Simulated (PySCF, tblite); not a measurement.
# C₆H₁₃AlBrN: geometry, infrared bands and NMR shifts

Wanted: the infrared bands and NMR shifts of C₆H₁₃AlBrN (`C=[C](CC)[Al]([Br])[N](C)C`), by calculation.

Programs: tblite 0.8.0 and PySCF 2.14.0, with density-fitted response routines of our own. Each step states its level of theory. These are calculated values for one molecule in the gas phase, unless marked as measured. Atoms are numbered from 0 throughout.

## 1. The molecule as given

22 atoms, charge 0, multiplicity 1; geometry from: force field or distance geometry start.

Bonds of the start (Å): C0–C1 1.35, C1–C2 1.51, C2–C3 1.51, C1–Al4 1.99, Al4–Br5 2.38, Al4–N6 1.94, N6–C7 1.46, N6–C8 1.47, C0–H9 1.09, C0–H10 1.07, C2–H11 1.10, C2–H12 1.12, C3–H13 1.11, C3–H14 1.11, C3–H15 1.12, C7–H16 1.11, C7–H17 1.12, C7–H18 1.12, C8–H19 1.12, C8–H20 1.11, C8–H21 1.11.

## 2. Optimising the geometry with GFN2-xTB

The job: settings as JSON, then the geometry in Å.

```
{"job": {"kind": "relax", "xc": "GFN2-xTB", "basis": "xTB"}, "charge": 0, "multiplicity": 1}
C      2.407600    -1.399800    -0.961900
C      1.460200    -0.482300    -0.666800
C      1.866800     0.891100    -0.197400
C      2.251900     0.898800     1.264700
Al    -0.456600    -0.990700    -0.756100
Br    -1.058000    -3.158300    -1.528100
N     -1.836100     0.328200    -0.420700
C     -3.143300    -0.206400    -0.789500
C     -1.833500     0.698700     1.002200
H      2.119300    -2.399200    -1.273000
H      3.451800    -1.153200    -0.898200
H      2.707000     1.264000    -0.807200
H      1.008100     1.601700    -0.342100
H      1.424300     0.504000     1.895600
H      2.487400     1.935100     1.598600
H      3.147200     0.256700     1.442500
H     -3.934800     0.561700    -0.633700
H     -3.160700    -0.477100    -1.874200
H     -3.405800    -1.112500    -0.191400
H     -2.623600     1.460400     1.202000
H     -0.873400     1.176700     1.277000
H     -2.016100    -0.178300     1.657000
```

Started as:

```bash
OMP_NUM_THREADS=1 python probes_run.py task.json out
```

One launch serves the whole session: the jobs run in the order shown.

What it wrote:

```text
step      E/eV     max force
  0    -750.12564    1.622
  1    -750.26459    1.215
  2    -750.35428    0.780
  3    -750.41107    0.589
  4    -750.45488    0.669
  5    -750.48331    0.498
  6    -750.51929    0.456
  7    -750.54115    0.428
  8    -750.55791    0.350
  9    -750.56897    0.314
 10    -750.57974    0.275
 11    -750.59425    0.305
 12    -750.61431    0.386
 13    -750.63645    0.393
 14    -750.65423    0.291
 15    -750.66668    0.197
 16    -750.67484    0.238
 17    -750.68166    0.204
 18    -750.68662    0.143
 19    -750.69070    0.161
 20    -750.69534    0.211
 21    -750.70122    0.242
 22    -750.70780    0.190
 23    -750.71408    0.142
 24    -750.71975    0.172
 25    -750.72562    0.221
 26    -750.73132    0.233
 27    -750.73731    0.165
 28    -750.74271    0.131
 29    -750.74749    0.170
 30    -750.75234    0.186
 31    -750.75808    0.194
 32    -750.76368    0.182
 33    -750.76915    0.148
 34    -750.77436    0.187
 35    -750.77975    0.164
 36    -750.78527    0.165
 37    -750.79056    0.173
 38    -750.79089    0.279
 39    -750.79829    0.176
 40    -750.80123    0.144
 41    -750.80747    0.123
 42    -750.81088    0.156
 43    -750.81446    0.134
 44    -750.81664    0.097
 45    -750.81820    0.086
 46    -750.81937    0.082
 47    -750.82080    0.071
 48    -750.82155    0.050
 49    -750.82199    0.039
 50    -750.82244    0.049
 51    -750.82315    0.069
 52    -750.82396    0.071
 53    -750.82455    0.050
 54    -750.82488    0.055
 55    -750.82517    0.052
 56    -750.82561    0.051
 57    -750.82611    0.045
 58    -750.82640    0.030
 59    -750.82659    0.031
 60    -750.82679    0.032
 61    -750.82707    0.040
 62    -750.82740    0.043
 63    -750.82773    0.043
 64    -750.82804    0.055
 65    -750.82840    0.057
 66    -750.82886    0.062
 67    -750.82940    0.065
 68    -750.82996    0.050
 69    -750.83049    0.050
 70    -750.83102    0.046
 71    -750.83154    0.050
 72    -750.83201    0.054
 73    -750.83241    0.040
 74    -750.83277    0.042
 75    -750.83311    0.038
 76    -750.83344    0.043
 77    -750.83372    0.033
 78    -750.83392    0.029
 79    -750.83404    0.023
 80    -750.83413    0.024
 81    -750.83423    0.026
 82    -750.83434    0.022
 83    -750.83445    0.023
 84    -750.83457    0.026
 85    -750.83472    0.034
 86    -750.83492    0.027
 87    -750.83516    0.028
 88    -750.83540    0.031
 89    -750.83564    0.037
 90    -750.83587    0.032
 91    -750.83610    0.029
 92    -750.83630    0.028
 93    -750.83645    0.025
 94    -750.83658    0.023
 95    -750.83670    0.022
 96    -750.83683    0.025
 97    -750.83699    0.040
 98    -750.83717    0.048
 99    -750.83738    0.041
100    -750.83761    0.034
101    -750.83786    0.039
102    -750.83815    0.046
103    -750.83845    0.037
104    -750.83874    0.038
105    -750.83899    0.034
106    -750.83924    0.031
107    -750.83951    0.038
108    -750.83978    0.031
109    -750.83999    0.032
110    -750.84013    0.025
111    -750.84026    0.030
112    -750.84045    0.032
113    -750.84069    0.033
114    -750.84089    0.029
115    -750.84102    0.023
116    -750.84112    0.024
117    -750.84126    0.026
118    -750.84150    0.034
119    -750.84178    0.038
120    -750.84200    0.028
121    -750.84216    0.029
122    -750.84231    0.026
123    -750.84247    0.023
124    -750.84265    0.032
125    -750.84282    0.033
126    -750.84297    0.029
127    -750.84315    0.030
128    -750.84340    0.036
129    -750.84374    0.047
130    -750.84427    0.064
131    -750.84497    0.075
132    -750.84611    0.073
133    -750.84720    0.068
134    -750.84779    0.046
135    -750.84821    0.041
136    -750.84862    0.049
137    -750.84903    0.047
138    -750.84938    0.044
139    -750.84978    0.046
140    -750.85019    0.043
141    -750.85076    0.046
142    -750.85126    0.053
143    -750.85168    0.072
144    -750.85218    0.060
145    -750.85274    0.047
146    -750.85359    0.058
147    -750.85450    0.066
148    -750.85548    0.095
149    -750.84954    0.286
150    -750.85616    0.102
151    -750.85593    0.125
152    -750.85707    0.045
153    -750.85747    0.066
154    -750.85798    0.084
155    -750.85866    0.051
156    -750.85950    0.060
157    -750.85992    0.050
158    -750.86027    0.051
159    -750.86070    0.049
160    -750.86146    0.062
161    -750.86262    0.072
162    -750.86309    0.064
163    -750.86390    0.059
164    -750.86417    0.085
165    -750.86507    0.065
166    -750.86581    0.054
167    -750.86673    0.058
168    -750.86737    0.064
169    -750.86808    0.059
170    -750.86870    0.046
171    -750.86925    0.064
172    -750.86981    0.073
173    -750.87039    0.058
174    -750.87100    0.062
175    -750.87177    0.060
176    -750.87275    0.095
177    -750.87380    0.079
178    -750.87490    0.048
179    -750.87560    0.091
180    -750.87671    0.094
181    -750.87760    0.082
182    -750.87889    0.093
183    -750.87955    0.067
184    -750.88024    0.060
185    -750.88101    0.047
186    -750.88127    0.059
187    -750.88186    0.061
188    -750.88239    0.052
189    -750.88288    0.054
190    -750.88349    0.064
191    -750.88407    0.062
192    -750.88447    0.046
193    -750.88481    0.037
194    -750.88507    0.058
195    -750.88535    0.042
196    -750.88563    0.026
197    -750.88583    0.029
198    -750.88601    0.027
199    -750.88617    0.026
200    -750.88633    0.026
201    -750.88650    0.027
202    -750.88665    0.026
203    -750.88678    0.024
204    -750.88691    0.026
205    -750.88707    0.037
206    -750.88727    0.048
207    -750.88751    0.051
208    -750.88779    0.043
209    -750.88808    0.031
210    -750.88835    0.028
211    -750.88859    0.031
212    -750.88881    0.038
213    -750.88905    0.036
214    -750.88929    0.029
215    -750.88947    0.026
216    -750.88960    0.021
217    -750.88970    0.023
218    -750.88984    0.025
219    -750.89001    0.029
220    -750.89019    0.028
221    -750.89033    0.029
222    -750.89043    0.030
223    -750.89052    0.024
224    -750.89062    0.020
225    -750.89072    0.019
226    -750.89083    0.026
227    -750.89095    0.032
228    -750.89106    0.024
229    -750.89114    0.015
230    -750.89120    0.019
231    -750.89127    0.020
232    -750.89136    0.022
233    -750.89143    0.014
234    -750.89148    0.014
235    -750.89151    0.015
236    -750.89155    0.014
237    -750.89159    0.013
238    -750.89164    0.012
239    -750.89167    0.015
240    -750.89170    0.014
241    -750.89173    0.014
242    -750.89176    0.012
243    -750.89179    0.014
244    -750.89183    0.015
245    -750.89189    0.021
246    -750.89195    0.020
247    -750.89201    0.015
248    -750.89207    0.017
249    -750.89213    0.018
250    -750.89219    0.016
251    -750.89225    0.015
252    -750.89229    0.013
253    -750.89233    0.017
254    -750.89237    0.018
255    -750.89242    0.021
256    -750.89245    0.016
257    -750.89247    0.007
```

Relaxation path: (not every step is listed)

```tsv
step	energy from step 0 (eV)	largest force (eV/Å)
0	0.0000	1.6216
1	-0.1390	1.2154
2	-0.2286	0.7802
3	-0.2854	0.5889
4	-0.3292	0.6693
5	-0.3577	0.4984
6	-0.3936	0.4556
7	-0.4155	0.4284
8	-0.4323	0.3502
32	-0.6380	0.1818
56	-0.7000	0.0509
80	-0.7085	0.0237
104	-0.7131	0.0378
128	-0.7178	0.0356
152	-0.7314	0.0452
176	-0.7471	0.0954
200	-0.7607	0.0264
224	-0.7650	0.0203
248	-0.7664	0.0175
252	-0.7667	0.0132
253	-0.7667	0.0169
254	-0.7667	0.0181
255	-0.7668	0.0210
256	-0.7668	0.0158
257	-0.7668	0.0072
```

Close pairs (by a distance rule), those that changed most:

```tsv
bond	before (Å)	after (Å)	change (Å)
Al4–N6	1.938	1.799	-0.139
Al4–Br5	2.378	2.263	-0.116
C2–H12	1.124	1.094	-0.030
C3–H15	1.116	1.088	-0.028
C7–H17	1.118	1.091	-0.027
C3–H14	1.114	1.088	-0.026
C7–H18	1.117	1.096	-0.021
C8–H19	1.116	1.096	-0.019
```

The next job starts from the end point, and lists it.

## 3. Infrared spectrum with GFN2-xTB

The job: settings as JSON, then the geometry in Å.

```
{"job": {"kind": "ir", "xc": "GFN2-xTB", "basis": "xTB"}, "charge": 0, "multiplicity": 1}
C      2.440452    -0.830980    -1.651957
C      1.587271    -0.266599    -0.796690
C      2.039213     0.774470     0.194426
C      1.668593     0.343518     1.609180
Al    -0.277902    -0.956357    -0.811245
Br    -0.622182    -2.979651    -1.764055
N     -1.734291    -0.118635    -0.167522
C     -3.037491    -0.727488     0.056514
C     -1.733884     1.286474     0.198854
H      2.126903    -1.597044    -2.349786
H      3.487927    -0.560913    -1.701300
H      3.119809     0.927192     0.119519
H      1.552093     1.727992    -0.031449
H      0.601753     0.106182     1.653287
H      1.882364     1.130183     2.329217
H      2.226462    -0.547320     1.891065
H     -3.813420    -0.212795    -0.521701
H     -3.014157    -1.774461    -0.249770
H     -3.314899    -0.680368     1.116113
H     -2.482906     1.841443    -0.377861
H     -0.752961     1.713004    -0.009329
H     -1.959156     1.421539     1.263642
```

What it wrote:

```text
mode    cm-1     km/mol
  1      31.0      0.44
  2      41.7      0.07
  3      87.6      0.07
  4      95.7      5.75
  5     101.7      1.07
  6     108.6      1.39
  7     149.1      6.66
  8     182.2      8.88
  9     203.5      6.70
 10     226.0      9.83
 11     241.8      0.14
 12     252.1      4.09
 13     286.6      8.20
 14     301.6     18.23
 15     369.2     14.82
 16     434.3     19.27
 17     462.7     37.23
 18     583.7     79.19
 19     659.1     83.86
 20     693.4      3.40
 21     826.5      8.92
 22     901.1      6.68
 23     912.4     18.84
 24     983.5    120.62
 25    1012.4      2.74
 26    1041.4      2.65
 27    1066.5      6.13
 28    1083.8      1.22
 29    1089.2      0.22
 30    1126.2      2.17
 31    1161.2     41.36
 32    1184.7      2.90
 33    1233.4      1.19
 34    1257.7     27.09
 35    1303.5      3.75
 36    1402.5      2.94
 37    1408.2      2.21
 38    1412.3      3.36
 39    1420.5      0.26
 40    1468.3      0.84
 41    1473.5      1.31
 42    1479.7      2.75
 43    1484.6      2.97
 44    1495.2      2.47
 45    1499.7      9.74
 46    1508.4      1.16
 47    1634.3      0.47
 48    2890.7     66.06
 49    2897.4     38.01
 50    2919.8     31.70
 51    2927.1    135.35
 52    2934.9     26.36
 53    2951.1     12.02
 54    2959.0    101.82
 55    2984.3     32.05
 56    2998.7     29.77
 57    3027.1     34.97
 58    3029.2     40.60
 59    3032.0     30.54
 60    3044.9     71.62
```

Which atoms move in the most intense modes:

```tsv
cm⁻¹	km/mol	atoms
584	79.2	Al4 47 %, C1 13 %
659	83.9	Al4 46 %, C7 14 %, C8 12 %
984	120.6	N6 22 %, C7 19 %, H20 19 %, C8 18 %
1161	41.4	N6 58 %, C8 18 %, C7 17 %
2891	66.1	H21 56 %, H19 34 %
2927	135.3	H16 44 %, H18 32 %, H19 12 %
2959	101.8	H13 53 %, H11 37 %
3045	71.6	H9 48 %, H10 42 %
```

## 4. Shielding tensors: PBE0/pcSseg-1

Settings changed since step 3:

```diff
@@ -1,2 +1,2 @@
-{"job": {"kind": "ir", "xc": "GFN2-xTB", "basis": "xTB"}, "charge": 0, "multiplicity": 1}
+{"job": {"kind": "nmr", "xc": "PBE0", "basis": "pcSseg-1"}, "charge": 0, "multiplicity": 1}
 C      2.440452    -0.830980    -1.651957
```

With the program's defaults for keys left out, this is: GIAO PBE0/pcSseg-1 NMR shielding, non-relativistic, gas phase.

What it wrote:

```text
coarse grid: 82024 points
cycle   1  E = -3106.7144784221  dE = -4.967e-01  |g| = 8.336e-01  |ddm| = 4.175e+00
cycle   2  E = -3106.6775219635  dE =  3.696e-02  |g| = 7.293e-01  |ddm| = 1.041e+00
cycle   3  E = -3106.7761394634  dE = -9.862e-02  |g| = 2.728e-01  |ddm| = 7.696e-01
cycle   4  E = -3106.7915049188  dE = -1.537e-02  |g| = 6.657e-02  |ddm| = 2.322e-01
cycle   5  E = -3106.7924880755  dE = -9.832e-04  |g| = 1.488e-02  |ddm| = 6.550e-02
cycle   6  E = -3106.7925377086  dE = -4.963e-05  |g| = 2.609e-03  |ddm| = 1.429e-02
cycle   7  E = -3106.7925386194  dE = -9.108e-07  |g| = 1.679e-03  |ddm| = 3.408e-03
final grid: 173040 points
cycle   8  E = -3106.7925118779  dE =  1.469e-06  |g| = 3.032e-03  |ddm| = 4.634e-03
cycle   9  E = -3106.7925061583  dE =  5.720e-06  |g| = 5.576e-03  |ddm| = 7.187e-03
cycle  10  E = -3106.7925142690  dE = -8.111e-06  |g| = 1.869e-04  |ddm| = 4.657e-03
cycle  11  E = -3106.7925142776  dE = -8.556e-09  |g| = 1.444e-05  |ddm| = 1.540e-04
cycle  12  E = -3106.7925142776  dE = -2.910e-11  |g| = 8.209e-06  |ddm| = 2.116e-05
converged SCF energy = -3106.7925142776

GIAO shielding tensors (ppm)
atom      isotropic    diamagn.    paramagn.     s11        s22        s33       span
  0 C       43.495     251.406    -207.911    -75.288     58.328    147.446    222.734
  1 C       21.549     260.275    -238.726    -78.481     -5.915    149.043    227.524
  2 C      147.625     247.822    -100.197    133.364    140.726    168.786     35.422
  3 C      166.693     250.409     -83.716    152.869    163.283    183.926     31.057
  4 Al     389.335     800.743    -411.408    351.464    389.916    426.626     75.162
  5 Br    2764.567    3127.634    -363.067   2521.762   2830.078   2941.862    420.100
  6 N      194.933     328.164    -133.231    126.157    218.837    239.806    113.650
  7 C      142.983     241.137     -98.154    118.739    128.180    182.030     63.291
  8 C      144.026     247.261    -103.236    118.394    131.650    182.033     63.639
  9 H       25.538      31.272      -5.734     21.984     23.963     30.666      8.681
 10 H       25.169      30.210      -5.040     22.045     24.619     28.844      6.798
 11 H       29.484      31.224      -1.739     25.590     28.288     34.574      8.984
 12 H       29.152      31.756      -2.604     26.443     27.716     33.298      6.854
 13 H       30.494      33.855      -3.360     25.772     29.902     35.809     10.037
 14 H       30.313      29.883       0.430     26.120     27.029     37.790     11.669
 15 H       30.673      30.823      -0.151     27.641     28.327     36.049      8.409
 16 H       29.126      27.161       1.966     25.093     26.212     36.074     10.982
 17 H       27.944      28.658      -0.713     21.478     30.379     31.975     10.497
 18 H       29.085      28.031       1.054     24.648     26.679     35.929     11.281
 19 H       28.965      30.032      -1.066     24.517     26.566     35.813     11.296
 20 H       28.418      33.161      -4.743     22.987     28.957     33.310     10.323
 21 H       28.941      30.965      -2.024     24.859     26.596     35.367     10.508
```

Run time: 3.3 min. Hardware: 1 thread of Intel Xeon at 2.50GHz, shared host; peak memory 1.1 GiB.

The references, computed at this level on geometries of the same kind, shield at (ppm): 1H TMS 31.72, 13C TMS 186.9, 15N NH3 267.7, 27Al AlH4- 490.0, 79Br HBr 2622. Their shielding less the atom's gives the shift. The references are single molecules in the gas phase, so shifts against H2O, NH3, PH3, H3PO4 or CFCl3 are not on the usual liquid scales and can be off by tens of ppm. Shifts against hydride references such as AlH4− lie on their own scale. Atoms listed in one row are averaged.

```tsv
atoms	environment	σ (ppm)	δ (ppm)
C1	fully substituted alkene carbon	21.5	165.4
C0	terminal =CH2 carbon	43.5	143.4
C7, C8	methyl carbon bonded to N	143.5	43.4
C2	allylic sp3 CH2	147.6	39.3
C3	methyl carbon	166.7	20.2
H10	hydrogen on a terminal =CH2 carbon	25.17	6.55
H9	hydrogen on a terminal =CH2 carbon	25.54	6.18
H16, H17, H18, H19, H20, H21	hydrogen on a methyl carbon bonded to N	28.75	2.97
H11, H12	hydrogen on an allylic sp3 CH2	29.32	2.40
H13, H14, H15	hydrogen on a methyl carbon	30.49	1.22
Al4	aluminium bonded to C, Br, N	389.3	100.6
Br5	bromine bonded to Al	2765	-143
N6	nitrogen bonded to 2 C, Al	194.9	72.8
```

The run also stored atomic charges by several schemes (e):

```tsv
atoms	Mulliken	IAO	Hirshfeld	ESP fit
C0	-0.09	-0.28	-0.10	-0.46
C1	-0.60	-0.30	-0.13	-0.17
C2	-0.16	-0.24	-0.07	0.18
C3	-0.30	-0.41	-0.12	-0.29
Al4	1.09	0.86	0.49	0.56
Br5	-0.42	-0.30	-0.18	-0.25
N6	-0.86	-0.51	-0.23	-0.18
C7, C8	-0.07	-0.29	-0.07	-0.34
```

Mayer bond orders: C0–C1 1.97, C1–C2 0.99, C2–C3 1.04, C1–Al4 0.83, Al4–Br5 0.90, Al4–N6 0.96, N6–C7 0.95, N6–C8 0.95.

The fields below are evaluated on a grid from the run's orbitals.

Frontier orbitals at PBE0/pcSseg-1, with the share of their density that lies nearest to each atom:

```tsv
orbital	energy (eV)	lies on
HOMO	-6.47	N6 61 %; Al4 7 %
LUMO	-0.84	Al4 33 %; C0 18 %; C1 14 %
```

ELF in a plane through or near 9 of the atoms.

Ten even steps from ' ' (0.00) to '@' (1.00):
```
                                                        
                                                        
                                                        
                                                        
                                                        
                                ::%%@@##..              
                              ..++@@@@@@++              
          ++@@##====++--    ::==**@@@@%%::              
        --@@@@@@@@--====    ..--====++::                
          ++@@@@##==##==..    ..++%%**....==**==..      
                ::##==**%%++..++##::##++**@@@@@@**      
        ++%%##==++##**++@@::....%%%%**--**@@@@@@**      
      ::@@@@@@@@##::++==**  --  ::--    ..::++--        
        **@@%%****%%==  ..::--==--..                    
            ..**@@@@%%    ==####**==..                  
              ++@@@@--  ::**##%%##**==                  
                ....    --**######**--                  
                        ::==++++==--                    
                                                        
                                                        
```
The map spans 12.8 Å across and 11.9 Å up, centred on the molecule. Atoms in the plane (x, y in Å): C0 (-2.5, -1.7), C1 (-1.6, -0.7), C2 (-2.0, 0.7), N6 (1.7, -0.2), H9 (-2.2, -2.7), H10 (-3.6, -1.5), H11 (-3.1, 0.8), H16 (3.8, -0.6), H21 (2.0, 1.9).

On the surface of density 0.002 e/bohr³ the electrostatic potential runs from -0.66 V near Br5 to 1.60 V near Al4.

## 5. Results

```
                                                               quantity                               value
                              strongest single infrared mode (GFN2-xTB)               2927 cm⁻¹, 135 km/mol
                                           zero-point energy (GFN2-xTB)                      111.5 kcal/mol
13C shifts against TMS (PBE0/pcSseg-1, means over atoms taken as alike)  165.4, 143.4, 43.4, 39.3, 20.2 ppm
 1H shifts against TMS (PBE0/pcSseg-1, means over atoms taken as alike)    6.55, 6.18, 2.97, 2.40, 1.22 ppm
                              27Al shifts against AlH4- (PBE0/pcSseg-1)                           100.6 ppm
                                79Br shifts against HBr (PBE0/pcSseg-1)                            -143 ppm
                                 15N shifts against NH3 (PBE0/pcSseg-1)                            72.8 ppm
                                  surface potential, least and greatest                  -0.66 V and 1.60 V
```

Relaxing lowered the energy by 0.767 eV in 257 steps; the close pair that moved most is Al4–N6, from 1.938 to 1.799 Å. All 60 modes are real, so the xTB geometry is a minimum. The strongest single mode, at 2927 cm⁻¹, moves mainly H16 and H18. GFN2-xTB is a fitted tight-binding method: band positions and strengths are rough. Its intensities can rank the bands wrongly. At PBE0/pcSseg-1: The widest tensor belongs to Br5: span 420 ppm, with a paramagnetic part of -363 ppm. By nearest atom (PBE0/pcSseg-1), the HOMO sits on N6 61 %; Al4 7 % and the LUMO on Al4 33 %; C0 18 %. Spin-orbit coupling is left out, which matters for shieldings and couplings at and beside the heavy atoms.
